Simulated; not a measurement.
# MgPbBr3: further runs on a relaxed guess

Aim: for this structure of MgPbBr3, compute bands, density of states and charges.

Computed with an electronic-structure code (DFT PBE, scalar-relativistic, plane waves, PAW, unless a step's input says otherwise).

1 further run of the same task is left out (set aside as unsound or not needed).

### 1 The starting structure

The structure is cubic, space group Pm-3m (No. 221). The conventional cell has a = 5.280 Å, b = 5.280 Å, c = 5.280 Å, α = 90.00°, β = 90.00°, γ = 90.00°. Mg (site symmetry m-3m) has 6 Br at 2.64 Å as nearest neighbours. Around Pb (site symmetry m-3m) lie 12 Br at 3.73 Å. Br (site symmetry 4/mmm) is surrounded by 2 Mg at 2.64 Å and 4 Pb at 3.73 Å.

As a file:

```xyz
5
Lattice="5.2796 0.0000 0.0000 0.0000 5.2796 0.0000 0.0000 0.0000 5.2796" Properties=species:S:1:pos:R:3 pbc="T T T"
Mg    2.6398    2.6398    2.6398
Pb    0.0000    0.0000    0.0000
Br    0.0000    2.6398    2.6398
Br    2.6398    0.0000    2.6398
Br    2.6398    2.6398    0.0000
```

The cell was relaxed beforehand at this level, from a database cell with other species swapped in; it needn't be the stable form of this composition. At a tolerance of 0.05 Å it has space group Pm-3m (No. 221); it has 29.43 Å³/atom, an uncorrected energy of -0.83 eV/atom over the elements.

### 2 Electronic structure at the relaxed geometry

Contents of input.yaml:

```yaml
crystal:
  lattice:
    - [5.2796014422, 0.0, 0.0]
    - [0.0, 5.2796014422, 0.0]
    - [0.0, 0.0, 5.2796014422]
  atoms:
    - { symbol: Mg, position: [0.5, 0.5, 0.5] }
    - { symbol: Pb, position: [0.0, 0.0, 0.0] }
    - { symbol: Br, position: [0.0, 0.5, 0.5] }
    - { symbol: Br, position: [0.5, 0.0, 0.5] }
    - { symbol: Br, position: [0.5, 0.5, 0.0] }
basis:
  ecutwfc: 420
kpoints:
  mp_grid: { grid: [8, 8, 8] }
  band_path:
    path:
      - [[0.0, 0.0, 0.0], [0.0, 0.5, 0.0], [0.5, 0.5, 0.0], [0.0, 0.0, 0.0], [0.5, 0.5, 0.5], [0.0, 0.5, 0.0]]
      - [[0.5, 0.5, 0.5], [0.5, 0.5, 0.0]]
    npoints: 14
hamiltonian:
  xc: pbe
scf:
  occupations: { method: gaussian, width: 0.1 }
  n_extra_bands: 12
output:
  forces: true
  stress: true
  eigenvalues: true
  populations: true
  dos: { projected: true, de: 0.02, nscf_kmesh: { grid: [10, 10, 10] } }
  bader: true
  write_density: true
  write_potential: true
  elf: true
  volumetric_format: npy
```

Started as:

```sh
$ dft run input.yaml --threads 1 --pin off --max-ram 2560MiB --backend cpu --events-out ev --progress --plain --runs-dir out
```

Standard output:

```text
Warning: RAYON_NUM_THREADS=1 ignored (pool sized by the plan → 1); use --threads N
scf.n_extra_bands = 12 over 23 filled bands (N_el = 45.0): the run solves 35 bands
Engine: dft, x86_64-unknown-linux-gnu
Pseudopotentials: kind: paw
Pseudopotential: Mg, paw, valence charge 10, recommended cutoff 420 eV (normal), Mg.paw
Pseudopotential: Pb, paw, valence charge 14, recommended cutoff 420 eV (normal), Pb.paw
Pseudopotential: Br, paw, valence charge 7, recommended cutoff 420 eV (normal), Br.paw
Functional definition: PBE
  parameter kappa = 0.804
  parameter beta = 0.06672455060314922
  exchange = pbe_x(kappa = kappa, mu = beta*pi^2/3)
  correlation = pbe_c(beta = beta)
Crystal: 5 atoms, lattice volume = 147.165 Å³
Basis set: ecut = 420 eV, 2897 PW (Γ), exchange–correlation on 72×72×72 points (8 copies of the dense FFT grid, shifted against one another)
Bands: 35, of which v1, the nominal top of the filled ones, is band 23 counted from 1 (22 counted from 0)
Symmetry: 48 space group operations
Space group: Pm-3m (ITA 221), of the structure as read, at distance tolerance 5.3e-5 Å
k-points: 35 of 512
Non-local potential: Mg, projectors of the file, l = 0: 3, l = 1: 2, l = 2: 1
Non-local potential: Pb, projectors of the file, l = 0: 2, l = 1: 2, l = 2: 2, l = 3: 2
Non-local potential: Br, projectors of the file, l = 0: 2, l = 1: 2, l = 2: 2
PAW form: soft (Blöchl's): semilocal exchange-correlation on the pseudo side does not see the compensation charge
PAW one-centre angular grid: Mg, 110 points (default); XC on 64 Gauss nodes
PAW one-centre angular grid: Pb, 590 points (default); XC on 64 Gauss nodes
PAW one-centre angular grid: Br, 110 points (default); XC on 64 Gauss nodes
Initial density: superposition of atomic densities (neutral atoms: chi_scale 0, normalization atom), corrected by the library's trained network
Initial wavefunctions: pseudopotential atomic-orbital guess
Functional: x = pbe(κ = 0.804, μ = 0.2195149727645171), c = pbe(β = 0.06672455060314922)
SCF iter   1: F=—  HF=-22183.924356 eV  |F-HF|=—  |Δ(HF+E_count)|=         —  Δρ=1.95e-3  dr2=2.37e-2  ethr=1.77e-3  ⟨swp⟩=11.0  Hψ=7207  notcnv=0  defer=33
preconditioner: auto → Kerker (q_TF=auto, 2.239 Å⁻¹)  [metal: Δε(μ)=0.013 eV  Ē_g=15.177 eV  σ=0.100 eV  W_gap=0.07  n_scr=26 (ndim 8)  ℏωp=18.6 eV  f_vac=0.002  D(μ)=3.11/eV (n_scr^D=18)]
SCF iter   2: F=—  HF=-22183.920887 eV  |F-HF|=—  |Δ(HF+E_count)|=   3.47e-3  Δρ=1.28e-3  dr2=1.23e-2  ethr=5.28e-5  ⟨swp⟩=1.9  Hψ=1690  notcnv=0  defer=44
SCF iter   3: F=—  HF=-22183.916927 eV  |F-HF|=—  |Δ(HF+E_count)|=   3.96e-3  Δρ=4.77e-4  dr2=1.21e-3  ethr=2.72e-5  ⟨swp⟩=2.0  Hψ=1332  notcnv=0  defer=44
SCF iter   4: F=—  HF=-22183.916557 eV  |F-HF|=—  |Δ(HF+E_count)|=   3.70e-4  Δρ=1.40e-4  dr2=3.76e-5  ethr=2.70e-6  ⟨swp⟩=2.1  Hψ=1427  notcnv=0  defer=44
SCF iter   5: F=—  HF=-22183.916924 eV  |F-HF|=—  |Δ(HF+E_count)|=   3.68e-4  Δρ=5.59e-5  dr2=9.55e-6  ethr=8.37e-8  ⟨swp⟩=2.3  Hψ=1692  notcnv=0  defer=46
SCF iter   6: F=—  HF=-22183.916925 eV  |F-HF|=—  |Δ(HF+E_count)|=   2.57e-7  Δρ=1.73e-5  dr2=6.11e-7  ethr=2.12e-8  ⟨swp⟩=2.6  Hψ=1685  notcnv=0  defer=46
SCF iter   7: F=-22183.916925 eV  HF=-22183.916925 eV  |F-HF|=4.65e-8  |Δ(HF+E_count)|=   1.58e-7  Δρ=6.11e-6  dr2=8.41e-8  ethr=2.22e-10  ⟨swp⟩=16.6  Hψ=10373  notcnv=0
SCF 1 converged in 7 iterations: F = -22183.916925 eV  dr2 = 8.41e-8
NSCF: frozen V_eff on 86 k-points
NSCF: frozen V_eff on 56 k-points
SCF converged after 7 iterations
Free energy (F): -22183.916925 eV
Harris-Foulkes:  -22183.916925 eV  (|F-HF|=4.65e-8)
Internal energy: -22183.901316 eV  (E = F + TS)
E sigma→0 (E₀):  -22183.909120 eV
Entropy (-TS):   -0.015609 eV (-3.122 meV/atom)
Fermi energy:    6.653741 eV
--- Per-component energies (eV) ---
  E_band       = -505.790267
  E_kinetic    = 761.917566
  E_local      = -3645.081335  (includes V_loc(G=0)·N_el)
  E_nonlocal   = 656.152740
  E_hartree    = 1297.780795
  E_xc         = -1042.251645
  E_vxc        = -479.029174  (∫ρ·V_xc dr)
  E_paw        = -17436.541362  (= ΣΔE_a)
  E_vpaw       = -395.323270  (= ΣTr[D̂ρ^β])
  E_aug_tail   = 0.000051  (compensation charges beyond the density's cutoff)
  E_ewald      = -2775.878126
  E_smearing   = -0.015609  (= −TS)
  E_closure    = -0.000000  (closes the sum)
  Σ components = -22183.916925   (vs F -22183.916925, Δ=0.00e0)
--- Forces (eV/Å), atoms counted from 1 ---
  atom   1  Mg     0.00000000    -0.00000000     0.00000000
  atom   2  Pb    -0.00000000     0.00000000    -0.00000000
  atom   3  Br     0.00000000     0.00000000     0.00000000
  atom   4  Br     0.00000000    -0.00000000    -0.00000000
  atom   5  Br     0.00000000    -0.00000000    -0.00000000
  max |Σ_I F_I| component: 5.78e-29 eV/Å
--- Stress (GPa, compression-positive) ---
       -0.002470       0.000000      -0.000000
        0.000000      -0.002470       0.000000
       -0.000000       0.000000      -0.002470
  P = ⅓ Tr σ = -0.0025 GPa (-0.025 kbar)
--- Band table (eV; the first three rows and the last of 35) ---
  k-point 0: bands = ["-71.1769", "-37.9314", "-37.9314", "-37.9314", "-11.6894", "-11.6894", "-11.6839", "-11.6839", "-11.6839", "-10.1630", "-9.3456", "-9.3456", "-2.3190", "0.5042", "0.5042", "0.5042", "2.9079", "2.9079", "2.9079", "3.0424", "3.0424", "3.0424", "6.6172", "8.0006", "8.0006", "8.0006", "10.4367", "10.4367", "10.6753", "10.6753", "10.6753", "11.5547", "15.1675", "15.1675", "15.1675"]
  k-point 1: bands = ["-71.1769", "-37.9314", "-37.9314", "-37.9314", "-11.6890", "-11.6889", "-11.6841", "-11.6841", "-11.6839", "-10.1365", "-9.3732", "-9.3454", "-2.3531", "0.5477", "0.5477", "0.5820", "2.8509", "2.8509", "2.8737", "2.9337", "3.0234", "3.0234", "6.8881", "7.6044", "7.8792", "7.8792", "10.6379", "10.7119", "10.7308", "10.9661", "10.9661", "11.9888", "14.7170", "15.2242", "15.3471"]
  k-point 2: bands = ["-71.1769", "-37.9314", "-37.9314", "-37.9314", "-11.6881", "-11.6875", "-11.6846", "-11.6846", "-11.6839", "-10.0624", "-9.4498", "-9.3448", "-2.4276", "0.6662", "0.6662", "0.7537", "2.6372", "2.6372", "2.7395", "2.7938", "3.0468", "3.0468", "6.8518", "7.5971", "7.6287", "7.6287", "10.8843", "11.1938", "11.2966", "11.7181", "11.7181", "12.9738", "13.7498", "13.9749", "15.8160"]
  k-point 34: bands = ["-71.1769", "-37.9314", "-37.9314", "-37.9314", "-11.6919", "-11.6919", "-11.6919", "-11.6820", "-11.6820", "-9.5766", "-9.5766", "-9.5766", "-2.3300", "-1.0986", "0.9717", "0.9717", "0.9717", "2.6310", "2.6310", "3.7343", "3.7343", "3.7343", "8.0256", "8.0256", "8.0256", "9.6188", "9.6188", "9.6188", "13.0826", "13.3511", "13.3511", "13.3511", "13.6328", "14.4730", "14.4730"]
--- Löwdin populations: 5 sites ---
  site symbol       q [e]
     0     Mg      8.5604
     1     Pb     13.6846
     2     Br      7.5226
     3     Br      7.5226
     4     Br      7.5226
  spilling = 0.004158 (of n_electrons = 45.000000)
--- Bader charges: 5 sites ---
  site symbol  charge [e]  shift [e]
     0     Mg      1.6800     0.0008
     1     Pb      0.7877     0.0000
     2     Br     -0.8226     0.0003
     3     Br     -0.8226     0.0003
     4     Br     -0.8226     0.0003
  estimated error of the sums over rays = 2.3e-4 e
```

It took 52 s on 1 thread of Intel Xeon Platinum 8488C (Sapphire Rapids), shared host; peak memory 0.59 GiB.

By site:

```tsv
atom	Löwdin electrons	Bader charge (e)	Bader volume (Å³)
Mg1	8.56	+1.68	6.0
Pb2	13.68	+0.79	35.8
Br3	7.52	-0.82	35.1
Br4	7.52	-0.82	35.1
Br5	7.52	-0.82	35.1
```

The Löwdin counts miss 0.19 of the 45 electrons, which the atomic orbitals do not span, so they are no charges.

From bands.tsv, the levels nearest the Fermi level at the path's corners, in eV from the Fermi level:

```tsv
point	band 19	band 20	band 21	band 22	band 23	band 24	band 25	band 26
Γ	-3.75	-3.61	-3.61	-3.61	-0.04	1.35	1.35	1.35
X	-4.03	-3.97	-3.55	-3.55	-0.63	0.68	0.68	2.22
M	-4.18	-4.18	-4.04	-2.92	-0.11	0.62	0.62	4.03
Γ	-3.75	-3.61	-3.61	-3.61	-0.04	1.35	1.35	1.35
R	-4.02	-2.92	-2.92	-2.92	1.37	1.37	1.37	2.96
X	-4.03	-3.97	-3.55	-3.55	-0.63	0.68	0.68	2.22
R	-4.02	-2.92	-2.92	-2.92	1.37	1.37	1.37	2.96
M	-4.18	-4.18	-4.04	-2.92	-0.11	0.62	0.62	4.03
```

States per cell in windows of 1 eV, from dos.tsv and pdos.tsv (zero at the Fermi level):

```csv
from,to,total,Mg 3s,Pb 6p,Br 4p
-8,-7,0.43,0.09,0.00,0.32
-7,-6,1.63,0.20,0.01,1.36
-6,-5,3.87,0.02,0.28,3.48
-5,-4,5.46,0.01,0.25,5.02
-4,-3,6.40,0.01,0.14,6.18
-3,-2,0.21,0.00,0.00,0.21
-2,-1,0.00,0.00,0.00,0.00
-1,0,0.99,0.00,0.89,0.05
0,1,4.37,0.10,3.55,0.52
1,2,1.25,0.26,0.66,0.19
2,3,1.07,0.51,0.00,0.15
3,4,0.76,0.09,0.00,0.03
4,5,3.18,0.05,0.01,0.04
5,6,3.81,0.11,0.01,0.07
```

A further 26 or so states lie below the table's range.

Density in a lattice plane of the grid's cell (edges 5.28 and 5.28 Å, at 0.500 of the third edge), which holds Mg and Br.

Ten even steps from '0' (0.02 e/Å³) to '9' (25.56 e/Å³):
```
000000000000000000000000
000000000000000000000000
000000000000000000000000
000000000000000000000000
000000000000000000000000
000000000000000000000000
000000000000000000000000
000000000000100000000000
000000000014641000000000
000000000027972000000000
000000000014641000000000
000000000000100000000000
000000000000000000000000
000000000000000000000000
000000000000000000000000
000000000000000000000000
000000000000000000000000
000000000000000000000000
000000000000000000000000
000000000000000000000000
```
Columns run along the first of these edges and rows up along the second, over one cell in 24 and 20 even steps from the bottom left corner. Atoms in the plane (fractional): Mg at (0.50, 0.50), Br at (0.00, 0.50), Br at (0.50, 0.00).

ELF in the same plane.

Values, 12 rows by 12 columns:
```
0.03 0.03 0.11 0.59 0.86 0.69 0.27 0.69 0.86 0.59 0.11 0.03
0.20 0.11 0.05 0.24 0.71 0.85 0.87 0.85 0.71 0.24 0.05 0.11
0.70 0.59 0.24 0.07 0.28 0.62 0.69 0.62 0.28 0.07 0.24 0.59
0.88 0.86 0.71 0.28 0.07 0.03 0.02 0.03 0.07 0.28 0.71 0.86
0.30 0.69 0.85 0.62 0.03 0.30 0.41 0.30 0.03 0.62 0.85 0.69
0.01 0.27 0.87 0.69 0.02 0.41 0.23 0.41 0.02 0.69 0.87 0.27
0.30 0.69 0.85 0.62 0.03 0.30 0.41 0.30 0.03 0.62 0.85 0.69
0.88 0.86 0.71 0.28 0.07 0.03 0.02 0.03 0.07 0.28 0.71 0.86
0.70 0.59 0.24 0.07 0.28 0.62 0.69 0.62 0.28 0.07 0.24 0.59
0.20 0.11 0.05 0.24 0.71 0.85 0.87 0.85 0.71 0.24 0.05 0.11
0.03 0.03 0.11 0.59 0.86 0.69 0.27 0.69 0.86 0.59 0.11 0.03
0.03 0.03 0.20 0.70 0.88 0.30 0.01 0.30 0.88 0.70 0.20 0.03
```
Columns run along the first of these edges and rows up along the second, over one cell in 12 and 12 even steps from the bottom left corner. Atoms in the plane (fractional): Mg at (0.50, 0.50), Br at (0.00, 0.50), Br at (0.50, 0.00).

Both are smooth fields of the valence electrons: close to the nuclei they are not physical.

The highest ELF values outside the cores: 0.89 in the shell around Br, 0.8 Å from Br.

### 3 Changed: ecutwfc 22.0 Ry

Contents of input.yaml:

```yaml
crystal:
  lattice:
    - [5.2796014422, 0.0, 0.0]
    - [0.0, 5.2796014422, 0.0]
    - [0.0, 0.0, 5.2796014422]
  atoms:
    - { symbol: Mg, position: [0.5, 0.5, 0.5] }
    - { symbol: Pb, position: [0.0, 0.0, 0.0] }
    - { symbol: Br, position: [0.0, 0.5, 0.5] }
    - { symbol: Br, position: [0.5, 0.0, 0.5] }
    - { symbol: Br, position: [0.5, 0.5, 0.0] }
basis:
  ecutwfc: "22.0 Ry"
kpoints:
  mp_grid: { grid: [8, 8, 8] }
hamiltonian:
  xc: pbe
scf:
  occupations: { method: gaussian, width: 0.1 }
output:
  forces: true
  eigenvalues: true
  stress: true
```

Started as:

```sh
$ dft run input.yaml --threads 1 --pin off --max-ram 2560MiB --backend cpu --events-out ev --progress --plain --runs-dir out
```

Standard output:

```text
Warning: basis.ecutwfc = 299.325248705868 eV is below the records' recommended 420 eV, and the density's cutoff is lower with it unless basis.ecutrho_ratio is high enough to keep the records' density cutoff: compare with a run at a higher cutoff
Warning: RAYON_NUM_THREADS=1 ignored (pool sized by the plan → 1); use --threads N
[... 10 set-up lines as earlier in the session ...]
Crystal: 5 atoms, lattice volume = 147.165 Å³
Basis set: ecut = 299.325248705868 eV, 1743 PW (Γ), exchange–correlation on 60×60×60 points (8 copies of the dense FFT grid, shifted against one another)
Bands: 28, of which v1, the nominal top of the filled ones, is band 23 counted from 1 (22 counted from 0)
[... 2 set-up lines as earlier in the session ...]
k-points: 35 of 512
[... 10 set-up lines as earlier in the session ...]
SCF iter   1: F=—  HF=-22183.795529 eV  |F-HF|=—  |Δ(HF+E_count)|=         —  Δρ=2.24e-3  dr2=2.43e-2  ethr=1.77e-3  ⟨swp⟩=9.7  Hψ=4992  notcnv=0
preconditioner: auto → Kerker (q_TF=auto, 2.239 Å⁻¹)  [metal: Δε(μ)=0.013 eV  Ē_g=12.726 eV  σ=0.100 eV  W_gap=0.07  n_scr=26 (ndim 8)  ℏωp=18.6 eV  f_vac=0.002  D(μ)=3.11/eV (n_scr^D=18)]
SCF iter   2: F=—  HF=-22183.791670 eV  |F-HF|=—  |Δ(HF+E_count)|=   3.86e-3  Δρ=1.35e-3  dr2=1.20e-2  ethr=5.40e-5  ⟨swp⟩=2.1  Hψ=1519  notcnv=0
SCF iter   3: F=—  HF=-22183.788144 eV  |F-HF|=—  |Δ(HF+E_count)|=   3.53e-3  Δρ=5.24e-4  dr2=1.60e-3  ethr=2.66e-5  ⟨swp⟩=2.0  Hψ=1261  notcnv=0  defer=3
SCF iter   4: F=—  HF=-22183.787646 eV  |F-HF|=—  |Δ(HF+E_count)|=   4.98e-4  Δρ=1.54e-4  dr2=9.60e-5  ethr=3.55e-6  ⟨swp⟩=2.0  Hψ=1320  notcnv=0  defer=3
SCF iter   5: F=—  HF=-22183.788154 eV  |F-HF|=—  |Δ(HF+E_count)|=   5.09e-4  Δρ=6.40e-5  dr2=1.51e-5  ethr=2.13e-7  ⟨swp⟩=2.1  Hψ=1691  notcnv=0  defer=3
SCF iter   6: F=—  HF=-22183.788152 eV  |F-HF|=—  |Δ(HF+E_count)|=   2.22e-6  Δρ=2.60e-5  dr2=1.52e-6  ethr=3.36e-8  ⟨swp⟩=2.1  Hψ=1588  notcnv=0  defer=3
SCF iter   7: F=—  HF=-22183.788152 eV  |F-HF|=—  |Δ(HF+E_count)|=   1.44e-7  Δρ=8.64e-6  dr2=1.72e-7  ethr=3.38e-9  ⟨swp⟩=2.0  Hψ=1697  notcnv=0  defer=2
SCF iter   8: F=-22183.788152 eV  HF=-22183.788152 eV  |F-HF|=1.44e-8  |Δ(HF+E_count)|=   7.33e-8  Δρ=3.01e-6  dr2=1.74e-8  ethr=2.22e-10  ⟨swp⟩=9.4  Hψ=4502  notcnv=0
SCF 1 converged in 8 iterations: F = -22183.788152 eV  dr2 = 1.74e-8
SCF converged after 8 iterations
Free energy (F): -22183.788152 eV
Harris-Foulkes:  -22183.788152 eV  (|F-HF|=1.44e-8)
Internal energy: -22183.772538 eV  (E = F + TS)
E sigma→0 (E₀):  -22183.780345 eV
Entropy (-TS):   -0.015614 eV (-3.123 meV/atom)
Fermi energy:    6.658907 eV
--- Per-component energies (eV) ---
  E_band       = -506.274044
  E_kinetic    = 762.736878
  E_local      = -3644.592844  (includes V_loc(G=0)·N_el)
  E_nonlocal   = 655.251279
  E_hartree    = 1297.373981
  E_xc         = -1042.386541
  E_vxc        = -479.234431  (∫ρ·V_xc dr)
  E_paw        = -17436.277524  (= ΣΔE_a)
  E_vpaw       = -395.187226  (= ΣTr[D̂ρ^β])
  E_aug_tail   = 0.000360  (compensation charges beyond the density's cutoff)
  E_ewald      = -2775.878126
  E_smearing   = -0.015614  (= −TS)
  E_closure    = 0.000000  (closes the sum)
  Σ components = -22183.788152   (vs F -22183.788152, Δ=0.00e0)
--- Forces (eV/Å), atoms counted from 1 ---
  atom   1  Mg     0.00000000    -0.00000000    -0.00000000
  atom   2  Pb    -0.00000000     0.00000000     0.00000000
  atom   3  Br     0.00000000     0.00000000     0.00000000
  atom   4  Br    -0.00000000    -0.00000000    -0.00000000
  atom   5  Br     0.00000000    -0.00000000    -0.00000000
  max |Σ_I F_I| component: 1.12e-28 eV/Å
--- Stress (GPa, compression-positive) ---
        0.006954       0.000000       0.000000
        0.000000       0.006954       0.000000
        0.000000       0.000000       0.006954
  P = ⅓ Tr σ = 0.0070 GPa (0.070 kbar)
--- Band table (eV; the first three rows and the last of 35) ---
  k-point 0: bands = ["-71.2113", "-37.9667", "-37.9667", "-37.9667", "-11.7151", "-11.7151", "-11.7088", "-11.7088", "-11.7088", "-10.1517", "-9.3410", "-9.3410", "-2.3230", "0.5042", "0.5042", "0.5042", "2.9076", "2.9076", "2.9076", "3.0423", "3.0423", "3.0423", "6.6274", "8.0055", "8.0055", "8.0055", "10.4388", "10.4388"]
  k-point 1: bands = ["-71.2113", "-37.9669", "-37.9669", "-37.9667", "-11.7149", "-11.7140", "-11.7093", "-11.7093", "-11.7088", "-10.1277", "-9.3680", "-9.3395", "-2.3568", "0.5478", "0.5478", "0.5821", "2.8506", "2.8506", "2.8734", "2.9338", "3.0232", "3.0232", "6.8962", "7.6093", "7.8839", "7.8839", "10.6400", "10.7149"]
  k-point 2: bands = ["-71.2113", "-37.9669", "-37.9669", "-37.9664", "-11.7138", "-11.7126", "-11.7095", "-11.7095", "-11.7095", "-10.0547", "-9.4442", "-9.3374", "-2.4311", "0.6661", "0.6661", "0.7540", "2.6372", "2.6372", "2.7396", "2.7935", "3.0464", "3.0464", "6.8577", "7.6033", "7.6332", "7.6332", "10.8874", "11.1958"]
  k-point 34: bands = ["-71.2113", "-37.9667", "-37.9667", "-37.9667", "-11.7171", "-11.7171", "-11.7171", "-11.7067", "-11.7067", "-9.5695", "-9.5695", "-9.5695", "-2.3339", "-1.0976", "0.9723", "0.9723", "0.9723", "2.6308", "2.6308", "3.7337", "3.7337", "3.7337", "8.0300", "8.0300", "8.0300", "9.6248", "9.6248", "9.6248"]
```

Run time: 4.8 s. Hardware: 1 thread of Intel Xeon Platinum 8488C (Sapphire Rapids), shared host; peak memory 0.4 GiB.

```tsv
run	ending	energy change	pressure (GPa)	gap (eV)	force (eV/Å)	cycles	time
step 2	converged	0	0.0	0.00	0.00	7	52 s
variant	converged	+25.8 meV/atom	0.0	0.00	0.00	8	4.8 s
```

Changing the cutoff moves the energy by +25.8 meV/atom. The lower cutoff gives the higher energy: the smaller basis describes the state less well. The log warns that the cutoff is under what these potentials recommend, so the shift is basis error. These settings are too coarse to quote as the system's properties.

### 4 Results

```
                 quantity                           value
                      gap                    none (metal)
states at the Fermi level            3.58 per eV per cell
            Bader charges  Mg +1.68, Pb +0.79, Br -0.82 e
```

In words: It comes out metallic. Of the projected weight within 0.25 eV of the Fermi level, the largest part is Pb 6p (90 %). Charge transfer between the atoms is strong (Bader charges up to 1.7 e). These runs have no spin-orbit coupling; with Pb it would split and shift bands. Spin polarisation is off in the runs that give these values; a magnetic solution could lie lower.
